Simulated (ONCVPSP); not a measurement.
# Pseudopotential generation for Se: ONCV, PBE

Task: generate the file, and judge it by its errors in other configurations, its logarithmic derivatives, its ghosts and its cutoff.

The numbers are computed with ONCVPSP 4.0.1 (PBE, scalar-relativistic, spin-unpolarised reference atom).

### Step 1. Settings

The settings as typed:

| Property | Result |
| --- | --- |
| element | selenium (Se, Z = 34) |
| type | optimised norm-conserving Vanderbilt (ONCV) |
| frozen core | [Ar] |
| valence charge | 16 |
| reference configuration | 3d10 4s2 4p3 (charge +1) |
| partial waves | 4s: rc 1.50 bohr, ncon 4, nbas 7, qcut 4.3 1/bohr, 1 projector; 4p: rc 1.40 bohr, ncon 4, nbas 8, qcut 5.5 1/bohr, 2 projectors, debl 0.5 Ha; 3d: rc 0.80 bohr, ncon 4, nbas 9, qcut 20.2 1/bohr, 2 projectors, debl 2 Ha |
| local potential | polynomial inside 0.55 bohr (lpopt 5, dvloc0 2 Ha) |
| core correction | not asked for |

An earlier all-electron run gives the scale for the radii.

All-electron outer shells of the reference configuration (PBE, scalar-relativistic, ld1.x):

| shell | level (eV) | outermost node (bohr) | outermost maximum (bohr) |
| --- | --- | --- | --- |
| 3s | -224.02 | 0.24 | 0.50 |
| 3p | -163.48 | 0.21 | 0.50 |
| 3d | -63.61 | – | 0.45 |
| 4s | -26.86 | 0.70 | 1.49 |
| 4p | -15.41 | 0.74 | 1.75 |

### Step 2. Generation

The input, Se.dat:

```
# ATOM AND REFERENCE CONFIGURATION
# atsym  z   nc   nv     iexc    psfile
  Se 34.00    5    3        4      upf
#
#   n    l    f
    1    0    2.00
    2    0    2.00
    2    1    6.00
    3    0    2.00
    3    1    6.00
    3    2   10.00
    4    0    2.00
    4    1    3.00
#
# PSEUDOPOTENTIAL AND OPTIMIZATION
# lmax
    2
#
#   l,   rc,      ep,       ncon, nbas, qcut
    0    1.50    0.00    4    7    4.30
    1    1.40    0.00    4    8    5.50
    2    0.80    0.00    4    9   20.20
#
# LOCAL POTENTIAL
# lloc, lpopt,  rc(5),   dvloc0
    4    5    0.55    2.00
#
# VANDERBILT-KLEINMAN-BYLANDER PROJECTORs
# l, nproj, debl
    0    1    3.60
    1    2    0.50
    2    2    2.00
#
# MODEL CORE CHARGE
# icmod, fcfact, rcfact
    0    0.00    0.00
#
# LOG DERIVATIVE ANALYSIS
# epsh1, epsh2, depsh
   -4.00    5.00    0.02
#
# OUTPUT GRID
# rlmax, drl
    6.00    0.01
#
# TEST CONFIGURATIONS
# ncnf
    4
# nvcnf
#   n    l    f
    3
    3    2   10.00
    4    0    2.00
    4    1    4.00
#
    3
    3    2   10.00
    4    0    2.00
    4    1    2.00
#
    3
    3    2   10.00
    4    0    2.00
    4    1    1.00
#
    3
    3    2   10.00
    4    0    0.00
    4    1    6.00
#
```

Launch:

```console
$ oncvpsp.x < Se.dat > Se.out
```

The output, Se.out (without the consistency checks and plot data):

```text
ONCVPSP  (Optimized Norm-Conservinng Vanderbilt PSeudopotential)
scalar-relativistic version 4.0.1

#   n    l    f        energy (Ha)
    1    0    2.00    -4.5994627E+02
    2    0    2.00    -5.9451244E+01
    2    1    6.00    -5.2337514E+01
    3    0    2.00    -8.2324436E+00
    3    1    6.00    -6.0078334E+00
    3    2   10.00    -2.3376016E+00
    4    0    2.00    -9.8705246E-01
    4    1    3.00    -5.6618812E-01

Reference configufation results
  iterations    25
  all-electron total energy (Ha)   -2.42956493D+03

Begin loop to  construct optimized pseudo wave functions
and semi-local pseudopoentials for all angular momenta

Calculating optimized projector #   1

 for l=   0

    Fraction of norm inside rc  0.378210
    Optimizing pswf for qcut=   4.30 a_B^-1,  ecut=   9.23 Ha
    Residual kinetic energy error=  4.54D-03 Ha

    Energy error per electron        Cutoff
         Ha          eV             Ha
         0.01000     0.27211        8.03
         0.00100     0.02721       19.55
         0.00010     0.00272       45.84
         0.00001     0.00027       54.70

WARNING wellstate: negative energy specified for n= 5 l=  1
WARNING scattering state with energy  0.25000000
WARNING will be used for the first projector

   Wellstate for l =  1  n =  5
     eigenvalue =   0.2500
     asymptotic potential =   0.7500
     half-point radius =  4.4433

Calculating optimized projector #   1

 for l=   1

    Fraction of norm inside rc  0.174582
    Optimizing pswf for qcut=   5.51 a_B^-1,  ecut=  15.20 Ha
    Residual kinetic energy error=  3.32D-04 Ha

    Energy error per electron        Cutoff
         Ha          eV             Ha
         0.01000     0.27211        3.47
         0.00100     0.02721       10.77
         0.00010     0.00272       84.54
         0.00001     0.00027      107.52

Calculating optimized projector #   2

 for l=   1

    Fraction of norm inside rc  0.080471
    Optimizing pswf for qcut=   5.51 a_B^-1,  ecut=  15.20 Ha
    Residual kinetic energy error=  2.26D-03 Ha

    Energy error per electron        Cutoff
         Ha          eV             Ha
         0.01000     0.27211        3.66
         0.00100     0.02721       24.40
         0.00010     0.00272      115.11
         0.00001     0.00027      137.74

WARNING wellstate: negative energy specified for n= 4 l=  2
WARNING scattering state with energy  0.25000000
WARNING will be used for the first projector

   Wellstate for l =  2  n =  4
     eigenvalue =   0.2500
     asymptotic potential =   0.7500
     half-point radius =  2.7665

Calculating optimized projector #   1

 for l=   2

    Fraction of norm inside rc  0.760751
    Optimizing pswf for qcut=  20.19 a_B^-1,  ecut= 203.75 Ha
    Residual kinetic energy error=  2.76D-06 Ha

    Energy error per electron        Cutoff
         Ha          eV             Ha
         0.01000     0.27211      138.35
         0.00100     0.02721      162.41
         0.00010     0.00272      180.02
         0.00001     0.00027      194.08

Calculating optimized projector #   2

 for l=   2

    Fraction of norm inside rc  0.037371
    Optimizing pswf for qcut=  20.19 a_B^-1,  ecut= 203.75 Ha
    Residual kinetic energy error=  5.90D-07 Ha

    Energy error per electron        Cutoff
         Ha          eV             Ha
         0.01000     0.27211      111.52
         0.00100     0.02721      142.29
         0.00010     0.00272      166.73
         0.00001     0.00027      185.21

Construct Vanderbilt / Kleinmman-Bylander projectors

B matrix Hermiticity error, ll=   1
   1   2    3.8366E-05

  Orthonormal projector coefficients  3.7260E+01  5.3952E+00

B matrix Hermiticity error, ll=   2
   1   2    4.0883E-04

  Orthonormal projector coefficients -1.7858E+01 -5.1591E+00

Pseudoatom total energy -129.211586

Diagnostic tests using Vanderbilt-Kleinman-Bylander pseudopotentials
  1 or more projectors used as specified by nproj input data

   l    rcore       rmatch      e in        delta e   norm test  slope test

   0   1.5010595   1.5466349  -0.9870525  -0.0000055   1.0000003   1.0000722

   1   1.4054653   1.4481383  -0.5661881   0.0000064   1.0000594   1.0000448
   1   1.4054653   1.4481383   0.2500000   0.0000225   1.0001570   1.0001570

   2   0.8009584   0.8252772  -2.3376016  -0.0000659   1.0002824   1.0003225
   2   0.8009584   0.8252772   0.2500000  -0.0000557   1.0005702   1.0005702

 Testing for bound ghosts
   n   l    E NL Schr. Eq   E Basis Diag.   E Cutoff

       0                      -21.013391     55.45  WARNING - GHOST(-)
   1   0       -0.987058       -0.983168     55.45

       1                       -1.267338    151.83  WARNING - GHOST(-)
   2   1       -0.566182       -0.536296    151.83

   3   2       -2.337668       -2.333592    691.14

 Testing for highly-localized positive-energy ghosts
       l    <radius>/rc     E Basis Diag.   E Cutoff

       1        0.985663       73.316124    151.83  WARNING - GHOST(+)

Test configuration 0

   n   l     f        eae           eps        diff
   1   0  2.0000 -459.94626711
   2   0  2.0000  -59.45124352
   2   1  6.0000  -52.33751397
   3   0  2.0000   -8.23244357
   3   1  6.0000   -6.00783338
   3   2 10.0000   -2.33760164   -2.33766756   -6.59D-05
   4   0  2.0000   -0.98705246   -0.98705796   -5.50D-06
   4   1  3.0000   -0.56618812   -0.56618171    6.42D-06

    Total energies and differences
      AE_ref= -2.42956493D+03  AE_tst= -2.42956493D+03  dif=  0.00D+00
      PS_ref= -1.29211586D+02  PS_tst= -1.29211586D+02  dif=  1.14D-13
      PSP excitation error= -1.14D-13

Test configuration 1

   n   l     f        eae           eps        diff
   1   0  2.0000 -459.55540933
   2   0  2.0000  -59.06346228
   2   1  6.0000  -51.94933099
   3   0  2.0000   -7.84646070
   3   1  6.0000   -5.62191104
   3   2 10.0000   -1.95230395   -1.95519703   -2.89D-03
   4   0  2.0000   -0.63530042   -0.63538044   -8.00D-05
   4   1  4.0000   -0.23929200   -0.23927845    1.35D-05

    Total energies and differences
      AE_ref= -2.42956493D+03  AE_tst= -2.42996348D+03  dif= -3.99D-01
      PS_ref= -1.29211586D+02  PS_tst= -1.29610194D+02  dif= -3.99D-01
      PSP excitation error=  5.84D-05

Test configuration 2

   n   l     f        eae           eps        diff
   1   0  2.0000 -460.40626776
   2   0  2.0000  -59.90500246
   2   1  6.0000  -52.79205652
   3   0  2.0000   -8.68249154
   3   1  6.0000   -6.45771085
   3   2 10.0000   -2.78616712   -2.78128266    4.88D-03
   4   0  2.0000   -1.38307407   -1.38279291    2.81D-04
   4   1  2.0000   -0.93578866   -0.93561065    1.78D-04

    Total energies and differences
      AE_ref= -2.42956493D+03  AE_tst= -2.42881713D+03  dif=  7.48D-01
      PS_ref= -1.29211586D+02  PS_tst= -1.28463741D+02  dif=  7.48D-01
      PSP excitation error= -5.14D-05

Test configuration 3

   n   l     f        eae           eps        diff
   1   0  2.0000 -460.92534538
   2   0  2.0000  -60.41417354
   2   1  6.0000  -53.30244946
   3   0  2.0000   -9.18567668
   3   1  6.0000   -6.96057891
   3   2 10.0000   -3.28692252   -3.27463543    1.23D-02
   4   0  2.0000   -1.81255605   -1.81144450    1.11D-03
   4   1  1.0000   -1.33821102   -1.33728379    9.27D-04

    Total energies and differences
      AE_ref= -2.42956493D+03  AE_tst= -2.42768273D+03  dif=  1.88D+00
      PS_ref= -1.29211586D+02  PS_tst= -1.27329639D+02  dif=  1.88D+00
      PSP excitation error=  2.49D-04

Test configuration 4

   n   l     f        eae           eps        diff
   1   0  2.0000 -459.67448254
   2   0  2.0000  -59.17923187
   2   1  6.0000  -52.06468695
   3   0  2.0000   -7.96410373
   3   1  6.0000   -5.73894412
   3   2 10.0000   -2.06668231   -2.06913736   -2.46D-03
   4   1  6.0000   -0.28319086   -0.28308491    1.06D-04

    Total energies and differences
      AE_ref= -2.42956493D+03  AE_tst= -2.42915630D+03  dif=  4.09D-01
      PS_ref= -1.29211586D+02  PS_tst= -1.28803005D+02  dif=  4.09D-01
      PSP excitation error=  4.19D-05
```

Run time: 3.7 s. Hardware: 1 thread, shared host.

The projector energies used in the p channel were -0.566, 0.250 Ha; the program set a typed value aside. The projector energies used in the d channel were -2.338, 0.250 Ha; the program set a typed value aside.

Partial waves on a coarse radial grid (AE all-electron, PS pseudo):

| r (bohr) | 3d AE | 3d PS | 4s AE | 4s PS |
| --- | --- | --- | --- | --- |
| 0.075 | 0.1170 | 0.0334 | 0.1056 | 0.0090 |
| 0.150 | 0.4591 | 0.2266 | 0.2442 | 0.0210 |
| 0.225 | 0.8158 | 0.5926 | 0.0254 | 0.0386 |
| 0.300 | 1.0720 | 0.9931 | -0.2333 | 0.0630 |
| 0.375 | 1.2105 | 1.2668 | -0.3852 | 0.0947 |
| 0.450 | 1.2517 | 1.3512 | -0.4113 | 0.1336 |
| 0.525 | 1.2254 | 1.2957 | -0.3406 | 0.1791 |
| 0.600 | 1.1582 | 1.1859 | -0.2114 | 0.2311 |
| 0.675 | 1.0691 | 1.0740 | -0.0544 | 0.2898 |
| 0.750 | 0.9709 | 0.9708 | 0.1086 | 0.3549 |
| 0.825 | 0.8713 | 0.8711 | 0.2638 | 0.4256 |
| 0.900 | 0.7751 | 0.7749 | 0.4034 | 0.5000 |
| 0.975 | 0.6851 | 0.6849 | 0.5235 | 0.5752 |
| 1.050 | 0.6025 | 0.6023 | 0.6228 | 0.6470 |
| 1.125 | 0.5278 | 0.5276 | 0.7020 | 0.7115 |
| 1.200 | 0.4610 | 0.4608 | 0.7622 | 0.7652 |
| 1.275 | 0.4017 | 0.4016 | 0.8056 | 0.8062 |
| 1.350 | 0.3494 | 0.3493 | 0.8340 | 0.8341 |
| 1.425 | 0.3034 | 0.3033 | 0.8494 | 0.8494 |
| 1.500 | 0.2631 | 0.2630 | 0.8537 | 0.8537 |
| 1.575 | 0.2279 | 0.2278 | 0.8487 | 0.8487 |
| 1.650 | 0.1972 | 0.1971 | 0.8359 | 0.8359 |
| 1.725 | 0.1704 | 0.1704 | 0.8168 | 0.8168 |
| 1.800 | 0.1472 | 0.1471 | 0.7928 | 0.7928 |
| 1.875 | 0.1270 | 0.1269 | 0.7650 | 0.7650 |
| 1.950 | 0.1095 | 0.1094 | 0.7344 | 0.7344 |

### Step 3. The configuration tests of the same run

Excitation and ionisation energies from 3d10 4s2 4p3, with the error of the potential.

| valence configuration | charge | ΔE all-electron (eV) | error AE − PS (meV) |
| --- | --- | --- | --- |
| 3d10 4s2 4p4 | 0 | -10.845 | +1.6 |
| 3d10 4s2 4p2 | +2 | 20.349 | -1.4 |
| 3d10 4s2 4p1 | +3 | 51.217 | +6.8 |
| 3d10 4s0 4p6 | 0 | 11.119 | +1.1 |

### Step 4. Does it scatter like the atom?

Taken from the files of the generation run. The phase is arctan(r·R′/R) of the radial function R, unwrapped, with energies in Ha. A pole is an energy at which the radial function vanishes at the test radius. The pseudo phase is shifted by a multiple of π to meet the all-electron one at the reference energy. Levels narrower than the energy grid can be missing from the poles. Where the grid stepped over a known ghost or core level, its pole and its step of π were put in at the level's energy. The last column is the largest difference on the grid between −0.5 and +0.5 Ha.

| channel | radius (bohr) | reference (Ha) | poles AE | poles PS | window around the reference with phases within 0.05 rad (Ha) | largest difference near zero (rad) |
| --- | --- | --- | --- | --- | --- | --- |
| s | 1.52 | -0.99 | 2.46 | 1.60 | below 1.3 | 0.017 |
| p | 1.42 | -0.57 | 4.59 | -1.27, 4.64 | above -1.2 | 0.000 |
| d | 0.81 | -2.34 | 0.54 | 0.54 | the whole range | 0.000 |

Phases (rad) along the scan:

| E (Ha) | s AE | s PS | d AE | d PS |
| --- | --- | --- | --- | --- |
| -3.98 | 1.120 | 1.105 | -0.429 | -0.430 |
| -3.50 | 1.040 | 1.023 | -0.701 | -0.701 |
| -3.02 | 0.917 | 0.897 | -0.920 | -0.920 |
| -2.54 | 0.712 | 0.690 | -1.087 | -1.087 |
| -2.06 | 0.350 | 0.328 | -1.214 | -1.214 |
| -1.58 | -0.207 | -0.217 | -1.312 | -1.312 |
| -1.10 | -0.728 | -0.728 | -1.389 | -1.389 |
| -0.62 | -1.045 | -1.047 | -1.453 | -1.453 |
| -0.14 | -1.227 | -1.235 | -1.506 | -1.506 |
| 0.34 | -1.340 | -1.357 | -1.553 | -1.553 |
| 0.82 | -1.417 | -1.446 | -1.594 | -1.594 |
| 1.30 | -1.474 | -1.522 | -1.632 | -1.632 |
| 1.78 | -1.519 | -1.604 | -1.667 | -1.667 |
| 2.26 | -1.557 | -1.731 | -1.701 | -1.701 |
| 2.74 | -1.591 | -2.177 | -1.735 | -1.735 |
| 3.22 | -1.623 | -4.106 | -1.768 | -1.768 |
| 3.70 | -1.655 | -4.479 | -1.803 | -1.803 |
| 4.18 | -1.689 | -4.585 | -1.840 | -1.840 |
| 4.66 | -1.728 | -4.641 | -1.879 | -1.879 |

### Step 5. Convergence and ghost test

Read off the output, the cutoffs (Ha) at which the residual kinetic energy of the hardest occupied pseudo-wave falls to 1 and 0.1 mHa per electron: 162 Ha and 180 Ha.

The program's own ghost test: GHOST(-) flagged for s at -571.8 eV, p at -34.5 eV; GHOST(+) flagged for p at 1995.0 eV.

Cutoff (Ha) at which the first wave of each channel reaches a given error (Ha per electron):

| error | s | p | d |
| --- | --- | --- | --- |
| 1.0e-02 | 8.0 | 3.5 | 138.3 |
| 3.2e-03 | 9.9 | 8.2 | 151.1 |
| 1.0e-03 | 19.6 | 10.8 | 162.4 |
| 3.2e-04 | 38.5 | 18.9 | 171.1 |
| 1.0e-04 | 45.8 | 84.5 | 180.0 |
| 3.2e-05 | 50.8 | 99.1 | 187.4 |
| 1.0e-05 | 54.7 | 107.5 | 194.1 |

### Step 6. What came out

| quantity | value |
| --- | --- |
| cutoffs for 1 and 0.1 mHa per electron, occupied waves | 162 Ha and 180 Ha |
| bound ghosts | s at -571.80 eV, p at -34.49 eV |
| GHOST(+) flags | p at 1995 eV |
| largest test error (AE − PS) | +6.8 meV, for 3d10 4s2 4p1 |
| largest phase difference near zero energy, channels read | 0.017 rad |
| projector energies reset by the program | p: -0.566, 0.250 Ha; d: -2.338, 0.250 Ha |

What this shows: It has a bound ghost (s, p), a state that the atom doesn't have, and that rules the file out. The worst unpolarised test, 3d10 4s2 4p1, is off by 6.8 meV on 51.2 eV; by total energies transferability rates as good. Atomic tests can pass in spite of a ghost, since they solve only for the levels asked. By its cutoff, 162 Ha for the looser tolerance, it is very hard. At the looser tolerance the 3d wave is the slowest; 4s needs 20 Ha. Near zero energy the phases of the channels with partial waves agree within 0.017 rad. The pseudo curves have a pole with no partner nearby in the atom's: p at -1.27 Ha. The program also flags highly localised states, GHOST(+) (p). These are tests on the free atom; a crystal test is still owed.
